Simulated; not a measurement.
# Mo3Ru: from a guess to a relaxed structure, part 2 of 4

Aim: relax a trial structure of Mo3Ru and see where it ends.

DFT PBE, scalar-relativistic, plane waves, PAW. Earlier steps stand in the parts before.

### 4 Spin check on a coarse mesh

File input.yaml:

```yaml
crystal:
  lattice:
    - [2.7133479136, 0.0, 0.0]
    - [0.0, 4.0339602411, 0.0]
    - [0.0, 0.0, 5.6476228446]
  atoms:
    - { symbol: Mo, position: [0.5, 0.5, 0.2401576372], spin: 1.0 }
    - { symbol: Mo, position: [0.0, 0.0, 0.5], spin: 1.0 }
    - { symbol: Mo, position: [0.5, 0.5, 0.7598423628], spin: 1.0 }
    - { symbol: Ru, position: [0.0, 0.0, 0.0], spin: 1.0 }
basis:
  ecutwfc: 420
kpoints:
  mp_grid: { grid: [6, 4, 4] }
hamiltonian:
  xc: pbe
scf:
  occupations: { method: gaussian, width: 0.1 }
  lower_state_search: "off"
output:
  forces: true
  stress: true
  eigenvalues: true
  populations: true
magnetization:
  spin_polarized: true
```

Launch:

```console
$ dft run input.yaml --threads 1 --pin off --max-ram 2560MiB --backend cpu --events-out ev --progress --plain --runs-dir out
```

The program printed (excerpt; [...] marks lines left out):

```text
[...]
SCF converged after 17 iterations
Magnetization: 0.0000 μB (29.0000 up, 29.0000 down)
Absolute magnetization: 0.0000 μB (∫|ρ↑−ρ↓|, with the PAW one-centre terms)
Spin contamination: 0.0000 ħ² per cell (⟨S²⟩ above its minimum at these occupations)
[...]
        0.074227       0.000000       0.000000
        0.000000       0.060694       0.000000
        0.000000       0.000000       0.051520
  P = ⅓ Tr σ = 0.0621 GPa (0.621 kbar)
--- Band table (eV; the first three rows and the last of 72) ---
[...]
--- Löwdin populations: 4 sites ---
  site symbol       q [e]    m [muB]
     0     Mo     13.9194    -0.0000
     1     Mo     13.9303     0.0000
     2     Mo     13.9194    -0.0000
     3     Ru     15.9331     0.0000
  spilling = 0.005136 (of n_electrons = 58.000000)
```

It took 36 s on 1 thread of Intel Xeon at 2.50GHz (Skylake/Cascade Lake), shared host; peak memory 0.44 GiB.

Per atom:

```csv
atom,Löwdin electrons
Mo1,13.92
Mo2,13.93
Mo3,13.92
Ru4,15.93
```

The Löwdin counts miss 0.30 of the 58 electrons, which the atomic orbitals do not span, so they are no charges.

The same cell is solved with trial moments on Mo and Ru. The largest site moment that stays is 0.00 μB and the cell's total 0.00 μB. The workflow keeps spin only above 0.25 μB on a site, so the next run goes without spin.

(Continued in part 3 of 4.)
